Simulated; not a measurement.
# C3H7BO (SMILES BCC(C)=O): HF/def2-SVP

What is the vertical singlet–triplet gap of C3H7BO at HF/def2-SVP? 

The calculation is run with an electronic-structure code.

46 further runs of the same task are left out: 46 set aside as unsound or not needed. Runs told in other sessions of the task aren't counted.

## 1. The system as given

C3H7BO: 12 atoms, total charge 0, spin state singlet. As SMILES, `BCC(C)=O`. The shape is that of a PBE0-D4/def2-TZVP optimisation. This is one conformer, not always the lowest.

Bond lengths: B1–C2 1.557 Å, C2–C3 1.504 Å, C3–C4 1.505 Å, C3–O5 1.206 Å, B1–H6 1.195 Å, B1–H7 1.197 Å, C2–H8 1.107 Å, C2–H9 1.092 Å, C4–H10 1.088 Å, C4–H11 1.092 Å, C4–H12 1.095 Å. Some angles: B1–C2–C3 115.3°, C2–C3–C4 117.0°, C2–C3–O5 120.9°, C4–C3–O5 122.0°, B1–C2–H8 100.6°, B1–C2–H9 112.9°, C3–C2–H8 109.6°, C3–C2–H9 110.4°, C2–B1–H6 119.8°, C2–B1–H7 121.1°.

## 2. A single-point energy at HF/def2-SVP

The input, run.yaml:

```yaml
crystal:
  periodic: [false, false, false]
  atoms:
    - {symbol: B, position_ang: [-1.581200, 0.801000, 0.222700]}
    - {symbol: C, position_ang: [-0.384500, 0.117100, 0.946500]}
    - {symbol: C, position_ang: [0.927400, 0.170900, 0.212200]}
    - {symbol: C, position_ang: [1.083400, -0.737900, -0.977300]}
    - {symbol: O, position_ang: [1.804700, 0.920200, 0.564200]}
    - {symbol: H, position_ang: [-2.525100, 1.170600, 0.856000]}
    - {symbol: H, position_ang: [-1.603000, 0.910600, -0.969000]}
    - {symbol: H, position_ang: [-0.743000, -0.928900, 0.990700]}
    - {symbol: H, position_ang: [-0.259300, 0.457700, 1.976000]}
    - {symbol: H, position_ang: [1.975700, -0.468400, -1.539000]}
    - {symbol: H, position_ang: [0.203200, -0.697900, -1.623000]}
    - {symbol: H, position_ang: [1.178600, -1.770300, -0.625900]}
basis:
  gaussian: {orbitals: def2-SVP}
hamiltonian: {xc: hf}
accuracy: high
output: {orbitals: {seedname: orbitals}}
```

Run with:

```bash
$ dft run run.yaml --threads 1 --pin off --max-ram 2610MiB --events-out events.jsonl --progress --plain --runs-dir runs
```

What it wrote:

```text
Warning: RAYON_NUM_THREADS=1 ignored (pool sized by the plan → 1); use --threads N
Functional definition: HF
  name "HF"
  exchange = exact_x
  correlation = 0
2594 factors; integrals over basis functions are off by at most 3.5e-9 eV
mean field evaluation 1: about -5902.0570 eV, gradient 3.9e1 eV
mean field evaluation 2: about -5902.1632 eV, gradient 3.9e1 eV
mean field evaluation 4: about -5906.0280 eV, gradient 5.1e0 eV
mean field evaluation 8: about -5906.1324 eV, gradient 4.6e-1 eV
mean field evaluation 16: about -5906.1343 eV, gradient 2.0e-8 eV
mean field -5906.13429232 eV, -217.0464319212 hartree, gradient 2.0e-8 eV, S^2 0.000000; 0 other end points of the search recorded, 0 dependent functions left out
reference -5906.13429232 eV, -217.0464319212 hartree; 19, 19 occupied and 86, 86 virtual orbitals, 2594 factors
Total energy: -5906.13429232 eV, -217.0464319212 hartree
```

Run time: 4.8 s. Hardware: 1 thread of Arm Neoverse V2, shared host; peak memory 0.34 GiB.

## 3. The triplet, same level

The input, molecule.yaml:

```yaml
crystal:
  periodic: [false, false, false]
  atoms:
    - symbol: B
      position_ang: [-1.581200, 0.801000, 0.222700]
    - symbol: C
      position_ang: [-0.384500, 0.117100, 0.946500]
    - symbol: C
      position_ang: [0.927400, 0.170900, 0.212200]
    - symbol: C
      position_ang: [1.083400, -0.737900, -0.977300]
    - symbol: O
      position_ang: [1.804700, 0.920200, 0.564200]
    - symbol: H
      position_ang: [-2.525100, 1.170600, 0.856000]
    - symbol: H
      position_ang: [-1.603000, 0.910600, -0.969000]
    - symbol: H
      position_ang: [-0.743000, -0.928900, 0.990700]
    - symbol: H
      position_ang: [-0.259300, 0.457700, 1.976000]
    - symbol: H
      position_ang: [1.975700, -0.468400, -1.539000]
    - symbol: H
      position_ang: [0.203200, -0.697900, -1.623000]
    - symbol: H
      position_ang: [1.178600, -1.770300, -0.625900]
basis:
  gaussian: {orbitals: def2-SVP}
magnetization: {spin_polarized: true, initial_magnetization: 2}
hamiltonian: {xc: hf}
output: {orbitals: {seedname: orbitals}}
accuracy: high
```

Run with:

```bash
$ dft run molecule.yaml --threads 1 --pin off --max-ram 2610MiB --events-out events.jsonl --progress --plain --runs-dir runs
```

What it wrote:

```text
Warning: RAYON_NUM_THREADS=1 ignored (pool sized by the plan → 1); use --threads N
Functional definition: HF
  name "HF"
  exchange = exact_x
  correlation = 0
2595 factors; integrals over basis functions are off by at most 3.5e-9 eV
mean field evaluation 1: about -5896.9678 eV, gradient 2.3e1 eV
mean field evaluation 2: about -5897.0870 eV, gradient 2.3e1 eV
mean field evaluation 4: about -5900.9368 eV, gradient 4.8e0 eV
mean field evaluation 8: about -5902.5245 eV, gradient 2.4e0 eV
mean field evaluation 16: about -5902.8822 eV, gradient 1.6e-1 eV
mean field evaluation 32: about -5902.7742 eV, gradient 1.3e0 eV
mean field evaluation 64: about -5901.2666 eV, gradient 1.1e0 eV
mean field evaluation 96: about -5895.7039 eV, gradient 2.6e1 eV
mean field -5902.88282128 eV, -216.9269425645 hartree, gradient 2.7e-8 eV, S^2 2.016807; 0 other end points of the search recorded, 0 dependent functions left out
reference -5902.88282128 eV, -216.9269425645 hartree; 20, 18 occupied and 85, 87 virtual orbitals, 2595 factors
Total energy: -5902.88282128 eV, -216.9269425645 hartree
```

Wall time 11 s (1 thread of Arm Neoverse V2, shared host); peak memory 0.49 GiB.

## 4. Outcome

Level: HF/def2-SVP.

```
                                        quantity          value
                           singlet: total energy  -217.04643 Eh
                            singlet: HOMO energy      -11.13 eV
                            singlet: LUMO energy        2.11 eV
                          singlet: HOMO–LUMO gap       13.25 eV
                           triplet: total energy  -216.92694 Eh
     triplet: HOMO energy (highest over α and β)       -6.75 eV
      triplet: LUMO energy (lowest over α and β)        2.01 eV
                                   triplet: ⟨S²⟩          2.017
vertical energy of the triplet above the singlet       3.251 eV
```

In words: At this shape the triplet lies 3.25 eV (75 kcal/mol) above the singlet.
